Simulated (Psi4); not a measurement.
# TPSS/def2-SVP run of SiH2O2F2 (SMILES O[Si](O)(F)F)

What is the energy change on altering one bond length of SiH2O2F2 at TPSS/def2-SVP? 

The results are computed with Psi4 1.11.

2 further runs of the same task are left out: 2 set aside as unsound or not needed.

**1. Starting point**

The species is SiH2O2F2 (7 atoms), meant as a singlet with charge 0. SMILES: `O[Si](O)(F)F`. Geometry: relaxed at PBE0-D4/def2-TZVP. This is one conformer, not always the lowest.

Bond lengths: O1–Si2 1.609 Å, Si2–O3 1.609 Å, Si2–F4 1.583 Å, Si2–F5 1.583 Å, O1–H6 0.957 Å, O3–H7 0.957 Å. Angles: O1–Si2–O3 107.3°, O1–Si2–F4 112.2°, O1–Si2–F5 110.1°, O3–Si2–F4 110.1°, O3–Si2–F5 112.2°, F4–Si2–F5 104.9°, Si2–O1–H6 118.9°, Si2–O3–H7 118.9°.

**2. The energy at TPSS/def2-SVP**

job.in reads:

```
memory 1600 mb

molecule m {
  0 1
  O     -1.123000     0.443800     0.890500
  Si    -0.011100    -0.018100    -0.177300
  O      1.321200    -0.386600     0.646700
  F     -0.483500    -1.262700    -1.033600
  F      0.238000     1.131800    -1.236100
  H     -1.829300     1.022300     0.602200
  H      1.948900    -0.998500     0.262000
  symmetry c1
  no_reorient
  no_com
}

set basis def2-SVP
set puream true
set e_convergence 1e-09
set d_convergence 1e-08
set scf_type pk
set dft_radial_points 99
set dft_spherical_points 590

energy('tpss')
print_variables()
```

The run is started by

```
psi4 -n 1 job.in job.out
```

job.out:

```text
[...]
  Running in c1 symmetry.
[...]
  Nuclear repulsion =  270.470000707396764
[...]
  Multiplicity = 1
[...]
  Nalpha       = 25
  Nbeta        = 25
[...]
    Number of basis functions: 84
[...]
   @RKS iter   1:  -640.34224079356341   -5.86024e-02   1.23188e-02 DIIS/ADIIS
[...]
   @RKS iter  11:  -640.71847448574783   -1.04592e-11   2.76406e-09 DIIS
[...]
    Orbital Energies [Eh]
    ---------------------
    Doubly Occupied:
       1A    -65.769454     2A    -24.412455     3A    -24.412384
       4A    -18.910909     5A    -18.910872     6A     -5.201560
       7A     -3.581614     8A     -3.581547     9A     -3.579525
      10A     -1.107689    11A     -1.085140    12A     -0.953967
      13A     -0.937707    14A     -0.553785    15A     -0.477702
      16A     -0.473356    17A     -0.437725    18A     -0.403077
      19A     -0.393681    20A     -0.375254    21A     -0.361577
      22A     -0.334389    23A     -0.320374    24A     -0.303105
      25A     -0.295693
[...]
  @RKS Final Energy:  -640.71847448574783
   => Energetics <=
    Nuclear Repulsion Energy =            270.4700007073967640
    One-Electron Energy =               -1427.0328390742806732
    Two-Electron Energy =                 575.9063230875563022
    DFT Exchange-Correlation Energy =     -60.0619592064203189
    Empirical Dispersion Energy =           0.0000000000000000
    VV10 Nonlocal Energy =                  0.0000000000000000
    Total Energy =                       -640.7184744857478336
[...]
 Multipole Moments:
 ------------------------------------------------------------------------------------
     Multipole            Electronic (a.u.)      Nuclear  (a.u.)        Total (a.u.)
 ------------------------------------------------------------------------------------
 L = 1.  Multiply by 2.5417464519 to convert [e a0] to [Debye]
 Dipole X            :          1.2340127           -1.2466523           -0.0126397
 Dipole Y            :          1.7900313           -1.7954288           -0.0053975
 Dipole Z            :         18.3114233          -18.4204834           -0.1090600
 Magnitude           :                                                    0.1099226
[...]
```

Wall time 18 s (1 thread of AMD EPYC 9R45 (Zen 5), shared host); peak memory 0.91 GiB.

**3. The distorted shape, same level**

job.json reads:

```json
{
 "schema_name": "qcschema_input",
 "schema_version": 1,
 "molecule": {
  "schema_name": "qcschema_molecule",
  "schema_version": 2,
  "symbols": ["O", "Si", "O", "F", "F", "H", "H"],
  "geometry": [-1.72179939, 0.51074006, 1.84622274, 0.37938709, -0.36212444, -0.17162682, 2.8970692, -1.05848851, 1.38550751, -0.51331954, -2.71407757, -1.7897993, 0.85011786, 1.81087163, -2.17246884, -3.456876, 1.93186702, 1.13799307, 4.08325029, -2.21481193, 0.65852987],
  "molecular_charge": 0,
  "molecular_multiplicity": 1,
  "fix_symmetry": "c1",
  "fix_com": true,
  "fix_orientation": true
 },
 "driver": "energy",
 "model": {
  "method": "tpss",
  "basis": "def2-SVP"
 },
 "keywords": {
  "puream": true,
  "e_convergence": 1e-09,
  "d_convergence": 1e-08,
  "scf_type": "pk",
  "dft_radial_points": 99,
  "dft_spherical_points": 590
 }
}
```

The run is started by

```
psi4 --qcschema job.json -n 1 --memory 1600MB
```

stdout:

```text
[...]
  Running in c1 symmetry.
[...]
  Nuclear repulsion =  268.897854803094219
[...]
  Multiplicity = 1
[...]
  Nalpha       = 25
  Nbeta        = 25
[...]
    Number of basis functions: 84
[...]
   @RKS iter   1:  -640.28156151675717   -1.09283e-01   1.23690e-02 ADIIS/DIIS
[...]
   @RKS iter  12:  -640.67874809593627   -6.25278e-12   7.29871e-09 DIIS
[...]
    Orbital Energies [Eh]
    ---------------------
    Doubly Occupied:
       1A    -65.765121     2A    -24.409203     3A    -24.408464
       4A    -18.920495     5A    -18.909913     6A     -5.197417
       7A     -3.577515     8A     -3.577401     9A     -3.575316
      10A     -1.104073    11A     -1.081641    12A     -0.946750
      13A     -0.901326    14A     -0.535204    15A     -0.470890
      16A     -0.447121    17A     -0.432536    18A     -0.399094
      19A     -0.389956    20A     -0.371641    21A     -0.358002
      22A     -0.329713    23A     -0.313821    24A     -0.298994
      25A     -0.287102
[...]
  @RKS Final Energy:  -640.67874809593627
   => Energetics <=
    Nuclear Repulsion Energy =            268.8978548030942193
    One-Electron Energy =               -1424.2078682086998924
    Two-Electron Energy =                 574.5941793378524380
    DFT Exchange-Correlation Energy =     -59.9629140281829081
    Empirical Dispersion Energy =           0.0000000000000000
    VV10 Nonlocal Energy =                  0.0000000000000000
    Total Energy =                       -640.6787480959362711
[...]
 Multipole Moments:
 ------------------------------------------------------------------------------------
     Multipole            Electronic (a.u.)      Nuclear  (a.u.)        Total (a.u.)
 ------------------------------------------------------------------------------------
 L = 1.  Multiply by 2.5417464519 to convert [e a0] to [Debye]
 Dipole X            :        -18.4890553           18.3711369           -0.1179184
 Dipole Y            :         17.9407256          -17.8635281            0.0771975
 Dipole Z            :         10.2835940          -10.4128238           -0.1292298
 Magnitude           :                                                    0.1912186
[...]
```

The result, in JSON:

```text
{
 "driver": "energy",
 "model": {
  "method": "tpss",
  "basis": "def2-SVP"
 },
 "success": true,
 "return_result": -640.6787480959363,
 "properties": {
  "calcinfo_nbasis": 84,
  "calcinfo_nmo": 84,
  "calcinfo_nalpha": 25,
  "calcinfo_nbeta": 25,
  "calcinfo_natom": 7,
  "nuclear_repulsion_energy": 268.8978548030942,
  "return_energy": -640.6787480959363,
  "scf_one_electron_energy": -1424.2078682087,
  "scf_two_electron_energy": 574.5941793378524,
  "scf_xc_energy": -59.96291402818291,
  "scf_dipole_moment": [-0.11791836174005255, 0.07719750473773246, -0.1292298365466582],
  "scf_total_energy": -640.6787480959363,
  "scf_iterations": 12
 }
}
```

Wall time 20 s (1 thread of AMD EPYC 9R45 (Zen 5), shared host); peak memory 0.91 GiB.

**4. Outcome**

At TPSS/def2-SVP:

| quantity | value |
| --- | --- |
| first shape: total energy | -640.71847 Eh |
| first shape: dipole moment | 0.28 D |
| first shape: HOMO energy | -8.05 eV |
| first shape: LUMO energy | 0.13 eV |
| first shape: HOMO–LUMO gap | 8.17 eV |
| distorted shape: total energy | -640.67875 Eh |
| distorted shape: dipole moment | 0.49 D |
| distorted shape: HOMO energy | -7.81 eV |
| distorted shape: LUMO energy | -1.80 eV |
| distorted shape: HOMO–LUMO gap | 6.01 eV |
| energy change with the O1–H6 bond stretched from 0.957 to 1.245 Å | 1.081 eV |

What this shows: With the O1–H6 bond stretched from 0.957 to 1.245 Å the energy rises by 1.08 eV (25 kcal/mol). The first shape isn't relaxed at this level, so the change isn't measured from a minimum.
